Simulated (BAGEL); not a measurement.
# AlSiH3OF2 (SMILES [F][Al]([F])[O][SiH3]): RI-MP2/cc-pVDZ (density fitting with qzvpp-jkfit)

Aim: the energy change on altering one bond length of AlSiH3OF2 at RI-MP2/cc-pVDZ (density fitting with qzvpp-jkfit), from 2 runs. 

The calculation is run with BAGEL 1.2.2.

2 further runs of the same task are left out: 2 that didn't finish. Runs told in other sessions of the task aren't counted.

### Step 1. The system as given

AlSiH3OF2 has 8 atoms, charge 0, and is taken as a singlet. SMILES: `[F][Al]([F])[O][SiH3]`. The coordinates come from a PBE0-D4/def2-TZVP relaxation.

Bond lengths: F1–Al2 1.634 Å, Al2–F3 1.634 Å, Al2–O4 1.656 Å, O4–Si5 1.630 Å, Si5–H6 1.485 Å, Si5–H7 1.485 Å, Si5–H8 1.485 Å. Angles: F1–Al2–F3 117.9°, F1–Al2–O4 121.1°, F3–Al2–O4 121.1°, Al2–O4–Si5 178.6°, O4–Si5–H6 109.7°, O4–Si5–H7 109.8°, O4–Si5–H8 109.4°, H6–Si5–H7 109.2°, H6–Si5–H8 109.4°, H7–Si5–H8 109.3°.

### Step 2. The energy at RI-MP2/cc-pVDZ (density fitting with qzvpp-jkfit)

File calc.json:

```json
{ "bagel": [

{
  "title": "molecule",
  "basis": "cc-pvdz.json",
  "df_basis": "qzvpp-jkfit",
  "angstrom": true,
  "geometry": [
    { "atom": "F", "xyz": [    1.804800,   -1.724100,    1.720400 ] },
    { "atom": "Al", "xyz": [    0.792000,   -1.595300,    0.444600 ] },
    { "atom": "F", "xyz": [    0.487500,   -2.943200,   -0.427700 ] },
    { "atom": "O", "xyz": [    0.097200,   -0.144800,    0.048300 ] },
    { "atom": "Si", "xyz": [   -0.610500,    1.263800,   -0.365200 ] },
    { "atom": "H", "xyz": [   -0.891200,    2.060200,    0.856600 ] },
    { "atom": "H", "xyz": [   -1.885900,    0.995600,   -1.077700 ] },
    { "atom": "H", "xyz": [    0.298200,    2.030600,   -1.255200 ] }
  ]
},
{ "title": "hf" },
{ "title": "mp2", "ncore": 13 }

]}
```

The basis set cc-pVDZ is read from a file made from the Basis Set Exchange's data (not shown).

Run with:

```sh
$ BAGEL_NUM_THREADS=1 BAGEL calc.json > calc.out
```

Log:

```text
* using 1 threads per process

  ===============================================================
  ===============================================================

  *** Geometry ***

  { "atom" : "F", "xyz" : [      3.410578,     -3.258077,      3.251085 ] },
  { "atom" : "Al", "xyz" : [      1.496663,     -3.014680,      0.840172 ] },
  { "atom" : "F", "xyz" : [      0.921241,     -5.561842,     -0.808236 ] },
  { "atom" : "O", "xyz" : [      0.183681,     -0.273632,      0.091274 ] },
  { "atom" : "Si", "xyz" : [     -1.153678,      2.388236,     -0.690128 ] },
  { "atom" : "H", "xyz" : [     -1.684124,      3.893214,      1.618739 ] },
  { "atom" : "H", "xyz" : [     -3.563835,      1.881411,     -2.036558 ] },
  { "atom" : "H", "xyz" : [      0.563516,      3.837278,     -2.371984 ] },

  Number of auxiliary basis functions:      541

  Since a DF basis is specified, we compute 2- and 3-index integrals:
    o Being stored without compression. Storage requirement is 0.037 GB

  Number of basis functions:       93
  Number of electrons      :       56

    * METHOD: MOLECULE                             0.23

  *** RHF ***

  === Nuclear Repulsion ===
   278.5982435354

      * DIIS with orbital gradients will be used.

  === RHF iteration (cc-pvdz.json) ===
      0       -806.19532956          0.01823754           0.08
      1       -806.42032932          0.01330496           0.07
      2       -806.58211153          0.00093508           0.07
      3       -806.58306210          0.00037173           0.07
      4       -806.58319642          0.00009556           0.07
      5       -806.58320625          0.00001754           0.07
      6       -806.58320678          0.00000478           0.07
      7       -806.58320683          0.00000122           0.07
      8       -806.58320683          0.00000034           0.07
      9       -806.58320683          0.00000013           0.07
     10       -806.58320683          0.00000003           0.07
     11       -806.58320683          0.00000001           0.07
     12       -806.58320683          0.00000000           0.07
    * SCF iteration converged.

    * Permanent dipole moment:
           (    0.280612,    -0.565024,     0.159875) a.u.

    * METHOD: HF                                   1.09

  *** RHF ***

  === Nuclear Repulsion ===
   278.5982435354

      * DIIS with orbital gradients will be used.

  === RHF iteration (cc-pvdz.json) ===
      0       -806.58320683          0.00000000           0.07
    * SCF iteration converged.

    * Permanent dipole moment:
           (    0.280612,    -0.565024,     0.159875) a.u.

  === DF-MP2 calculation ===

    * freezing 13 orbitals
    * 3-index integral transformation done
    * assembly done

      MP2 correlation energy:   -0.7130053385      0.04

      MP2 total energy:       -807.2962121690

    * METHOD: MP2                                  0.19

  ===============================================================
```

Run time: 1.7 s. Hardware: 1 thread of AMD EPYC 9R45 (Zen 5), shared host; peak memory 0.15 GiB.

### Step 3. The distorted shape, same level

File calc.json:

```json
{ "bagel" : [

{
  "title" : "molecule",
  "basis" : "cc-pvdz.json",
  "df_basis" : "qzvpp-jkfit",
  "angstrom" : "true",
  "geometry" : [
    { "atom" : "F", "xyz" : [    1.350450,   -2.107500,    2.165400 ] },
    { "atom" : "Al", "xyz" : [    0.337650,   -1.978700,    0.889600 ] },
    { "atom" : "F", "xyz" : [    0.033150,   -3.326600,    0.017300 ] },
    { "atom" : "O", "xyz" : [   -0.357150,   -0.528200,    0.493300 ] },
    { "atom" : "Si", "xyz" : [   -1.064850,    0.880400,    0.079800 ] },
    { "atom" : "H", "xyz" : [   -1.345550,    1.676800,    1.301600 ] },
    { "atom" : "H", "xyz" : [   -2.340250,    0.612200,   -0.632700 ] },
    { "atom" : "H", "xyz" : [    0.298200,    2.030600,   -1.255200 ] }
  ]
},
{ "title" : "hf" },
{ "title" : "mp2", "ncore" : 13 }

]}
```

The basis set cc-pVDZ is read from a file made from the Basis Set Exchange's data (not shown).

Run with:

```sh
$ BAGEL_NUM_THREADS=1 BAGEL calc.json > calc.out
```

Log:

```text
* using 1 threads per process

  ===============================================================
  ===============================================================

  *** Geometry ***

  { "atom" : "F", "xyz" : [      2.551981,     -3.982598,      4.092013 ] },
  { "atom" : "Al", "xyz" : [      0.638066,     -3.739201,      1.681100 ] },
  { "atom" : "F", "xyz" : [      0.062644,     -6.286363,      0.032692 ] },
  { "atom" : "O", "xyz" : [     -0.674916,     -0.998153,      0.932202 ] },
  { "atom" : "Si", "xyz" : [     -2.012275,      1.663715,      0.150800 ] },
  { "atom" : "H", "xyz" : [     -2.542721,      3.168693,      2.459668 ] },
  { "atom" : "H", "xyz" : [     -4.422432,      1.156890,     -1.195630 ] },
  { "atom" : "H", "xyz" : [      0.563516,      3.837278,     -2.371984 ] },

  Number of auxiliary basis functions:      541

  Since a DF basis is specified, we compute 2- and 3-index integrals:
    o Being stored without compression. Storage requirement is 0.037 GB

  Number of basis functions:       93
  Number of electrons      :       56

    * METHOD: MOLECULE                             0.22

  *** RHF ***

  === Nuclear Repulsion ===
   276.1672663314

      * DIIS with orbital gradients will be used.

  === RHF iteration (cc-pvdz.json) ===
      0       -806.11193476          0.01822531           0.07
      1       -806.33487419          0.01347609           0.07
      2       -806.50077225          0.00094683           0.07
      3       -806.50182861          0.00041266           0.07
      4       -806.50200034          0.00009469           0.07
      5       -806.50201032          0.00001758           0.07
      6       -806.50201079          0.00000506           0.07
      7       -806.50201083          0.00000125           0.06
      8       -806.50201084          0.00000033           0.07
      9       -806.50201084          0.00000013           0.07
     10       -806.50201084          0.00000003           0.07
     11       -806.50201084          0.00000001           0.07
     12       -806.50201084          0.00000000           0.07
    * SCF iteration converged.

    * Permanent dipole moment:
           (    0.655534,    -0.199073,    -0.233771) a.u.

    * METHOD: HF                                   1.04

  *** RHF ***

  === Nuclear Repulsion ===
   276.1672663314

      * DIIS with orbital gradients will be used.

  === RHF iteration (cc-pvdz.json) ===
      0       -806.50201084          0.00000000           0.07
    * SCF iteration converged.

    * Permanent dipole moment:
           (    0.655535,    -0.199072,    -0.233771) a.u.

  === DF-MP2 calculation ===

    * freezing 13 orbitals
    * 3-index integral transformation done
    * assembly done

      MP2 correlation energy:   -0.7174405172      0.04

      MP2 total energy:       -807.2194513546

    * METHOD: MP2                                  0.19

  ===============================================================
```

Wall time 1.6 s (1 thread of AMD EPYC 9R45 (Zen 5), shared host); peak memory 0.15 GiB.

### Step 4. Summary of results

Level: RI-MP2/cc-pVDZ (density fitting with qzvpp-jkfit), 13 core orbitals frozen.

| quantity | value |
| --- | --- |
| first shape: total energy | -807.29621 Eh |
| first shape: correlation energy (13 core orbitals frozen) | -713.0 mEh |
| distorted shape: total energy | -807.21945 Eh |
| distorted shape: correlation energy (13 core orbitals frozen) | -717.4 mEh |
| energy change with the Si5–H8 bond stretched from 1.485 to 2.228 Å | 2.089 eV |

In words: With the Si5–H8 bond stretched from 1.485 to 2.228 Å the energy rises by 2.09 eV (202 kJ/mol). The first shape isn't relaxed at this level, so the change isn't measured from a minimum.
